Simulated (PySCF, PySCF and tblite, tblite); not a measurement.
# C5H8BrNSi2: conformers and averaged spectra, part 3 of 4

PySCF and tblite. Atoms count from 0.

## 7. Shieldings, conformer 2: PBE0/pcSseg-1

The job: settings as JSON, then the geometry in Å.

```
{"job": {"xc": "PBE0", "basis": "pcSseg-1", "kind": "nmr", "pop": false}, "charge": 0, "multiplicity": 1}
C     -3.619538    -0.652306    -3.048039
C     -3.473556    -0.222289    -1.935526
Si    -3.296597     0.402745    -0.208342
Br    -4.563170    -0.942221     1.081237
C     -1.559090     0.214015     0.368844
C     -0.428635     0.081257     0.778036
Si     1.282754    -0.145483     1.456263
N      2.284332     0.216041     0.107526
C      3.724153     0.246228     0.178273
H     -3.741763    -1.024601    -4.024445
H     -3.839479     1.744150    -0.044730
H      1.571904     0.854966     2.488043
H      1.369228    -1.508909     2.008366
H      1.960531    -0.043549    -0.812482
H      4.125548     0.907776    -0.592119
H      4.022164     0.629418     1.152047
H      4.174214    -0.745208     0.049766
```

The log of the run:

```text
coarse grid: 70952 points
cycle   1  E = -3401.9304633156  dE = -2.859e-01  |g| = 8.840e-01  |ddm| = 4.105e+00
cycle   2  E = -3401.9087854350  dE =  2.168e-02  |g| = 7.285e-01  |ddm| = 1.343e+00
cycle   3  E = -3402.0098992556  dE = -1.011e-01  |g| = 2.363e-01  |ddm| = 8.777e-01
cycle   4  E = -3402.0199265612  dE = -1.003e-02  |g| = 1.111e-01  |ddm| = 2.425e-01
cycle   5  E = -3402.0226755951  dE = -2.749e-03  |g| = 3.520e-02  |ddm| = 9.473e-02
cycle   6  E = -3402.0229533306  dE = -2.777e-04  |g| = 9.098e-03  |ddm| = 3.023e-02
cycle   7  E = -3402.0229712644  dE = -1.793e-05  |g| = 3.605e-03  |ddm| = 8.546e-03
cycle   8  E = -3402.0229741444  dE = -2.880e-06  |g| = 1.120e-03  |ddm| = 2.952e-03
final grid: 146936 points
cycle   9  E = -3402.0230138306  dE =  8.525e-07  |g| = 2.180e-03  |ddm| = 2.789e-03
cycle  10  E = -3402.0230093833  dE =  4.447e-06  |g| = 4.717e-03  |ddm| = 4.491e-03
cycle  11  E = -3402.0230150037  dE = -5.620e-06  |g| = 3.327e-04  |ddm| = 3.056e-03
cycle  12  E = -3402.0230150300  dE = -2.626e-08  |g| = 9.130e-05  |ddm| = 3.073e-04
cycle  13  E = -3402.0230150320  dE = -2.007e-09  |g| = 1.952e-05  |ddm| = 7.264e-05
cycle  14  E = -3402.0230150320  dE = -7.367e-11  |g| = 4.002e-06  |ddm| = 1.698e-05
converged SCF energy = -3402.0230150320

GIAO shielding tensors (ppm)
atom      isotropic    diamagn.    paramagn.     s11        s22        s33       span
  0 C       81.963     260.880    -178.917      0.616      4.846    240.427    239.811
  1 C      100.434     259.337    -158.902     -0.386     10.960    290.730    291.116
  2 Si     403.362     878.356    -474.994    385.445    390.818    433.825     48.379
  3 Br    2553.904    3123.043    -569.138   2293.079   2506.950   2861.683    568.604
  4 C       76.478     266.898    -190.421    -21.223    -16.419    267.074    288.297
  5 C       65.598     265.656    -200.058    -28.693    -26.235    251.721    280.414
  6 Si     407.274     883.718    -476.445    356.418    399.320    466.083    109.665
  7 N      254.135     328.334     -74.199    213.369    253.065    295.970     82.601
  8 C      155.139     238.035     -82.897    130.910    146.963    187.545     56.635
  9 H       29.516      33.234      -3.719     24.511     24.718     39.318     14.807
 10 H       26.180      25.790       0.391     22.430     23.879     32.232      9.802
 11 H       26.785      30.397      -3.612     23.880     25.088     31.386      7.505
 12 H       26.579      30.616      -4.037     23.131     25.039     31.568      8.437
 13 H       31.800      38.402      -6.602     21.659     32.082     41.661     20.002
 14 H       28.726      26.448       2.278     23.493     26.650     36.035     12.542
 15 H       29.266      26.510       2.755     25.173     27.318     35.306     10.133
 16 H       28.809      25.952       2.857     23.285     26.914     36.228     12.943
```

Wall time 38 s (1 thread of Arm Neoverse V2, shared host); peak memory 1.1 GiB.

This run: HOMO -6.95 eV, LUMO -1.37 eV; dipole 3.10 D.

## 8. Shieldings, conformer 3: PBE0/pcSseg-1

The job: settings as JSON, then the geometry in Å.

```
{"job": {"xc": "PBE0", "basis": "pcSseg-1", "kind": "nmr", "pop": false}, "charge": 0, "multiplicity": 1}
C      4.381598     0.033541     1.700347
C      3.716830    -0.448940     0.823393
Si     2.698304    -1.245080    -0.492198
Br     1.992193    -3.209463     0.361454
C      1.185173    -0.252420    -0.828787
C      0.165832     0.362566    -1.051818
Si    -1.465433     1.229723    -1.315866
N     -2.806093     0.423566    -0.608079
C     -2.962874     0.223014     0.813234
H      4.963195     0.461712     2.465278
H      3.474919    -1.578109    -1.678211
H     -1.347832     2.534972    -0.661248
H     -1.736537     1.250708    -2.752521
H     -3.246269    -0.316087    -1.134527
H     -2.435406    -0.667756     1.172464
H     -2.563323     1.088036     1.338686
H     -4.021273     0.122045     1.061901
```

The log of the run:

```text
coarse grid: 70952 points
cycle   1  E = -3401.9340365289  dE = -2.992e-01  |g| = 8.815e-01  |ddm| = 4.116e+00
cycle   2  E = -3401.9154802234  dE =  1.856e-02  |g| = 7.169e-01  |ddm| = 1.344e+00
cycle   3  E = -3402.0143263908  dE = -9.885e-02  |g| = 2.218e-01  |ddm| = 8.376e-01
cycle   4  E = -3402.0231564670  dE = -8.830e-03  |g| = 1.031e-01  |ddm| = 2.235e-01
cycle   5  E = -3402.0254850060  dE = -2.329e-03  |g| = 3.444e-02  |ddm| = 9.016e-02
cycle   6  E = -3402.0257525341  dE = -2.675e-04  |g| = 9.134e-03  |ddm| = 2.856e-02
cycle   7  E = -3402.0257714570  dE = -1.892e-05  |g| = 3.091e-03  |ddm| = 8.554e-03
cycle   8  E = -3402.0257734296  dE = -1.973e-06  |g| = 1.219e-03  |ddm| = 2.704e-03
final grid: 146936 points
cycle   9  E = -3402.0257079314  dE =  1.157e-06  |g| = 2.486e-03  |ddm| = 3.257e-03
cycle  10  E = -3402.0257019621  dE =  5.969e-06  |g| = 5.443e-03  |ddm| = 5.197e-03
cycle  11  E = -3402.0257094730  dE = -7.511e-06  |g| = 3.415e-04  |ddm| = 3.529e-03
cycle  12  E = -3402.0257095014  dE = -2.844e-08  |g| = 8.880e-05  |ddm| = 3.130e-04
cycle  13  E = -3402.0257095033  dE = -1.949e-09  |g| = 1.698e-05  |ddm| = 7.190e-05
cycle  14  E = -3402.0257095034  dE = -5.639e-11  |g| = 3.911e-06  |ddm| = 1.521e-05
converged SCF energy = -3402.0257095034

GIAO shielding tensors (ppm)
atom      isotropic    diamagn.    paramagn.     s11        s22        s33       span
  0 C       81.825     260.633    -178.808      0.525      4.792    240.157    239.632
  1 C      100.472     259.188    -158.716     -0.189     10.860    290.745    290.935
  2 Si     403.446     879.005    -475.558    386.870    391.288    432.180     45.310
  3 Br    2550.957    3125.980    -575.022   2285.643   2504.681   2862.548    576.904
  4 C       76.831     266.493    -189.662    -18.412    -10.902    259.806    278.218
  5 C       63.662     269.425    -205.763    -31.201    -30.458    252.645    283.846
  6 Si     411.756     882.391    -470.635    369.244    391.082    474.942    105.698
  7 N      247.297     323.713     -76.416    225.875    242.658    273.358     47.483
  8 C      153.788     246.080     -92.292    131.509    144.120    185.734     54.224
  9 H       29.507      33.055      -3.548     24.547     24.651     39.323     14.776
 10 H       26.209      24.895       1.314     22.502     23.740     32.383      9.881
 11 H       26.976      30.443      -3.467     22.819     26.256     31.852      9.033
 12 H       26.984      28.988      -2.005     22.969     25.888     32.094      9.125
 13 H       31.451      32.375      -0.924     22.995     29.554     41.803     18.808
 14 H       28.540      32.781      -4.241     23.089     27.771     34.760     11.670
 15 H       29.155      31.228      -2.073     26.054     27.028     34.382      8.328
 16 H       28.720      27.252       1.468     23.462     26.627     36.071     12.609
```

It took 38 s on 1 thread of Arm Neoverse V2, shared host; peak memory 1.2 GiB.

This run: HOMO -7.05 eV, LUMO -1.41 eV; dipole 1.23 D.

## 9. Shieldings, conformer 4: PBE0/pcSseg-1

The job: settings as JSON, then the geometry in Å.

```
{"job": {"xc": "PBE0", "basis": "pcSseg-1", "kind": "nmr", "pop": false}, "charge": 0, "multiplicity": 1}
C      4.965381     0.322978    -1.101354
C      3.998534     0.280736    -0.389198
Si     2.521185     0.264818     0.715078
Br     2.170163     2.400860     1.345944
C      1.023838    -0.249453    -0.223504
C      0.009496    -0.544554    -0.813687
Si    -1.564712    -0.961521    -1.708505
N     -2.801873    -0.708437    -0.544495
C     -2.972818     0.514866     0.204631
H      5.811402     0.352981    -1.725991
H      2.747939    -0.480703     1.945245
H     -1.585588    -0.112099    -2.912483
H     -1.623694    -2.387405    -2.030664
H     -3.678656    -1.189730    -0.675081
H     -3.587300     1.250938    -0.325890
H     -3.445060     0.301943     1.165944
H     -1.995234     0.955813     0.388309
```

The log of the run:

```text
coarse grid: 70952 points
cycle   1  E = -3401.9307918911  dE = -2.892e-01  |g| = 8.844e-01  |ddm| = 4.107e+00
cycle   2  E = -3401.9069061188  dE =  2.389e-02  |g| = 7.346e-01  |ddm| = 1.366e+00
cycle   3  E = -3402.0097376940  dE = -1.028e-01  |g| = 2.435e-01  |ddm| = 8.876e-01
cycle   4  E = -3402.0203324358  dE = -1.059e-02  |g| = 1.163e-01  |ddm| = 2.475e-01
cycle   5  E = -3402.0233961605  dE = -3.064e-03  |g| = 3.480e-02  |ddm| = 9.745e-02
cycle   6  E = -3402.0236637461  dE = -2.676e-04  |g| = 9.448e-03  |ddm| = 3.003e-02
cycle   7  E = -3402.0236831454  dE = -1.940e-05  |g| = 3.772e-03  |ddm| = 8.822e-03
cycle   8  E = -3402.0236863392  dE = -3.194e-06  |g| = 1.095e-03  |ddm| = 3.055e-03
final grid: 146936 points
cycle   9  E = -3402.0237335489  dE =  7.707e-07  |g| = 2.084e-03  |ddm| = 2.912e-03
cycle  10  E = -3402.0237296091  dE =  3.940e-06  |g| = 4.457e-03  |ddm| = 4.303e-03
cycle  11  E = -3402.0237346144  dE = -5.005e-06  |g| = 3.441e-04  |ddm| = 2.907e-03
cycle  12  E = -3402.0237346430  dE = -2.856e-08  |g| = 8.316e-05  |ddm| = 3.140e-04
cycle  13  E = -3402.0237346446  dE = -1.672e-09  |g| = 1.730e-05  |ddm| = 6.547e-05
cycle  14  E = -3402.0237346447  dE = -6.094e-11  |g| = 3.866e-06  |ddm| = 1.514e-05
converged SCF energy = -3402.0237346447

GIAO shielding tensors (ppm)
atom      isotropic    diamagn.    paramagn.     s11        s22        s33       span
  0 C       81.766     259.149    -177.383      0.429      4.226    240.643    240.214
  1 C      100.619     258.056    -157.436      0.247     10.899    290.713    290.466
  2 Si     403.646     878.887    -475.241    386.988    392.326    431.623     44.635
  3 Br    2553.547    3125.348    -571.801   2286.725   2506.608   2867.308    580.583
  4 C       75.711     266.575    -190.863    -32.944     -5.627    265.706    298.650
  5 C       65.419     265.432    -200.013    -32.977    -20.743    249.977    282.954
  6 Si     408.142     881.695    -473.553    369.518    386.690    468.218     98.699
  7 N      253.972     319.716     -65.744    219.565    248.206    294.146     74.581
  8 C      155.293     245.933     -90.640    132.358    147.327    186.196     53.838
  9 H       29.504      32.132      -2.629     24.544     24.605     39.363     14.818
 10 H       26.144      26.619      -0.474     22.594     23.563     32.276      9.682
 11 H       26.601      29.306      -2.705     22.626     25.312     31.865      9.239
 12 H       26.814      29.028      -2.214     23.481     24.976     31.986      8.505
 13 H       31.874      29.121       2.753     22.156     29.848     43.619     21.463
 14 H       28.928      28.507       0.421     23.995     26.760     36.028     12.033
 15 H       28.807      29.431      -0.624     24.369     26.453     35.600     11.231
 16 H       28.706      32.577      -3.871     23.291     28.976     33.853     10.562
```

Wall time 38 s (1 thread of Arm Neoverse V2, shared host); peak memory 1.2 GiB.

In short: HOMO -6.95 eV, LUMO -1.41 eV; dipole 1.84 D.

## 10. Shieldings, conformer 5: PBE0/pcSseg-1

The job: settings as JSON, then the geometry in Å.

```
{"job": {"xc": "PBE0", "basis": "pcSseg-1", "kind": "nmr", "pop": false}, "charge": 0, "multiplicity": 1}
C      4.880071    -0.024062    -0.480675
C      3.933697     0.432929     0.101754
Si     2.479077     1.170475     0.963260
Br     2.021551     3.104450    -0.102237
C      1.003662     0.092418     0.742133
C      0.016368    -0.590035     0.579676
Si    -1.543437    -1.554559     0.235603
N     -2.504646    -0.887807    -1.021604
C     -3.119768     0.417129    -0.952668
H      5.708579    -0.429106    -0.986794
H      2.764784     1.531782     2.344593
H     -1.158235    -2.887182    -0.226397
H     -2.339445    -1.502804     1.464395
H     -2.278170    -1.137682    -1.972473
H     -3.991008     0.455087    -1.609550
H     -3.447202     0.599836     0.068779
H     -2.432876     1.221162    -1.239820
```

The log of the run:

```text
coarse grid: 70952 points
cycle   1  E = -3401.9339590437  dE = -2.990e-01  |g| = 8.816e-01  |ddm| = 4.120e+00
cycle   2  E = -3401.9154857274  dE =  1.847e-02  |g| = 7.169e-01  |ddm| = 1.343e+00
cycle   3  E = -3402.0143671720  dE = -9.888e-02  |g| = 2.214e-01  |ddm| = 8.363e-01
cycle   4  E = -3402.0231747981  dE = -8.808e-03  |g| = 1.027e-01  |ddm| = 2.228e-01
cycle   5  E = -3402.0254820038  dE = -2.307e-03  |g| = 3.442e-02  |ddm| = 8.999e-02
cycle   6  E = -3402.0257490740  dE = -2.671e-04  |g| = 9.145e-03  |ddm| = 2.843e-02
cycle   7  E = -3402.0257680149  dE = -1.894e-05  |g| = 3.112e-03  |ddm| = 8.567e-03
cycle   8  E = -3402.0257700222  dE = -2.007e-06  |g| = 1.213e-03  |ddm| = 2.706e-03
final grid: 146936 points
cycle   9  E = -3402.0257553924  dE =  1.152e-06  |g| = 2.491e-03  |ddm| = 3.470e-03
cycle  10  E = -3402.0257494187  dE =  5.974e-06  |g| = 5.448e-03  |ddm| = 5.185e-03
cycle  11  E = -3402.0257569352  dE = -7.517e-06  |g| = 3.486e-04  |ddm| = 3.531e-03
cycle  12  E = -3402.0257569646  dE = -2.938e-08  |g| = 9.005e-05  |ddm| = 3.162e-04
cycle  13  E = -3402.0257569666  dE = -1.994e-09  |g| = 1.732e-05  |ddm| = 7.236e-05
cycle  14  E = -3402.0257569666  dE = -6.639e-11  |g| = 4.076e-06  |ddm| = 1.539e-05
converged SCF energy = -3402.0257569666

GIAO shielding tensors (ppm)
atom      isotropic    diamagn.    paramagn.     s11        s22        s33       span
  0 C       81.935     260.047    -178.112      0.755      4.726    240.324    239.569
  1 C      100.410     259.104    -158.694     -0.112     10.536    290.806    290.919
  2 Si     403.474     879.143    -475.669    386.330    391.670    432.421     46.091
  3 Br    2552.558    3125.890    -573.333   2287.834   2504.854   2864.986    577.152
  4 C       76.676     266.778    -190.101    -22.758     -7.066    259.853    282.611
  5 C       63.695     269.309    -205.614    -34.825    -26.650    252.559    287.385
  6 Si     411.651     882.787    -471.137    369.273    391.090    474.589    105.316
  7 N      247.349     325.025     -77.677    226.027    242.674    273.345     47.318
  8 C      153.830     244.435     -90.605    131.472    144.261    185.756     54.285
  9 H       29.520      32.749      -3.229     24.559     24.642     39.359     14.800
 10 H       26.200      25.592       0.608     22.532     23.703     32.364      9.832
 11 H       26.964      30.095      -3.131     22.962     25.914     32.015      9.053
 12 H       26.996      29.784      -2.788     22.847     26.182     31.959      9.112
 13 H       31.452      34.092      -2.640     22.997     29.571     41.788     18.791
 14 H       28.733      26.496       2.238     23.486     26.650     36.064     12.577
 15 H       29.173      29.506      -0.333     26.125     26.952     34.442      8.317
 16 H       28.550      31.867      -3.318     23.000     27.819     34.830     11.830
```

Wall time 38 s (1 thread of Arm Neoverse V2, shared host); peak memory 1.2 GiB.

In short: HOMO -7.05 eV, LUMO -1.42 eV; dipole 1.47 D.

## 11. Shieldings, conformer 6: PBE0/pcSseg-1

The job: settings as JSON, then the geometry in Å.

```
{"job": {"xc": "PBE0", "basis": "pcSseg-1", "kind": "nmr", "pop": false}, "charge": 0, "multiplicity": 1}
C      0.321161     4.136338    -1.274061
C     -0.264179     3.180651    -1.707533
Si    -1.146115     1.728593    -2.427673
Br    -0.433629     1.545792    -4.557433
C     -0.644275     0.184019    -1.561002
C     -0.318942    -0.851847    -1.026691
Si     0.193784    -2.434218    -0.198695
N      0.048410    -2.110611     1.483364
C      0.700157    -1.007393     2.148321
H      0.831883     4.971592    -0.888903
H     -2.585958     1.933770    -2.500698
H     -0.766211    -3.503898    -0.467298
H      1.542726    -2.743474    -0.703104
H     -0.081999    -2.894536     2.104325
H      0.136612    -0.719581     3.038317
H      1.726283    -1.245182     2.452006
H      0.733293    -0.157983     1.468427
```

The log of the run:

```text
coarse grid: 70952 points
cycle   1  E = -3401.9306093886  dE = -2.890e-01  |g| = 8.848e-01  |ddm| = 4.104e+00
cycle   2  E = -3401.9063707060  dE =  2.424e-02  |g| = 7.363e-01  |ddm| = 1.363e+00
cycle   3  E = -3402.0096710737  dE = -1.033e-01  |g| = 2.434e-01  |ddm| = 8.890e-01
cycle   4  E = -3402.0203259907  dE = -1.065e-02  |g| = 1.152e-01  |ddm| = 2.483e-01
cycle   5  E = -3402.0233253880  dE = -2.999e-03  |g| = 3.489e-02  |ddm| = 9.686e-02
cycle   6  E = -3402.0235952245  dE = -2.698e-04  |g| = 9.525e-03  |ddm| = 3.025e-02
cycle   7  E = -3402.0236149719  dE = -1.975e-05  |g| = 3.769e-03  |ddm| = 8.836e-03
cycle   8  E = -3402.0236181515  dE = -3.180e-06  |g| = 1.112e-03  |ddm| = 3.063e-03
final grid: 146936 points
cycle   9  E = -3402.0236289877  dE =  8.192e-07  |g| = 2.134e-03  |ddm| = 2.724e-03
cycle  10  E = -3402.0236247864  dE =  4.201e-06  |g| = 4.592e-03  |ddm| = 4.413e-03
cycle  11  E = -3402.0236301063  dE = -5.320e-06  |g| = 3.553e-04  |ddm| = 2.997e-03
cycle  12  E = -3402.0236301367  dE = -3.037e-08  |g| = 8.931e-05  |ddm| = 3.225e-04
cycle  13  E = -3402.0236301386  dE = -1.948e-09  |g| = 1.712e-05  |ddm| = 6.960e-05
cycle  14  E = -3402.0236301387  dE = -6.003e-11  |g| = 3.644e-06  |ddm| = 1.497e-05
converged SCF energy = -3402.0236301387

GIAO shielding tensors (ppm)
atom      isotropic    diamagn.    paramagn.     s11        s22        s33       span
  0 C       81.990     260.870    -178.880      0.739      4.830    240.401    239.662
  1 C      100.318     259.505    -159.187     -0.456     10.750    290.660    291.116
  2 Si     403.338     877.849    -474.511    385.159    390.444    434.413     49.254
  3 Br    2553.537    3122.205    -568.668   2293.573   2505.531   2861.506    567.934
  4 C       75.962     265.796    -189.833    -25.829    -12.210    265.926    291.756
  5 C       65.776     266.002    -200.226    -29.906    -23.464    250.698    280.605
  6 Si     407.654     881.731    -474.078    368.851    386.784    467.325     98.474
  7 N      254.101     320.295     -66.194    219.908    249.283    293.113     73.204
  8 C      155.260     247.569     -92.308    132.080    147.509    186.191     54.111
  9 H       29.497      33.186      -3.689     24.491     24.721     39.280     14.788
 10 H       26.159      25.663       0.496     22.334     23.888     32.254      9.920
 11 H       26.816      28.618      -1.802     23.440     25.168     31.841      8.401
 12 H       26.614      29.375      -2.761     22.531     25.524     31.788      9.257
 13 H       31.869      29.880       1.988     22.208     29.870     43.528     21.320
 14 H       28.813      30.673      -1.860     24.290     26.451     35.700     11.410
 15 H       28.926      30.055      -1.129     23.961     26.707     36.110     12.149
 16 H       28.730      34.249      -5.520     23.606     29.203     33.379      9.773
```

Run time: 40 s. Hardware: 1 thread of Arm Neoverse V2, shared host; peak memory 1.1 GiB.

In short: HOMO -6.97 eV, LUMO -1.38 eV; dipole 3.23 D.

(Continued in part 4 of 4.)
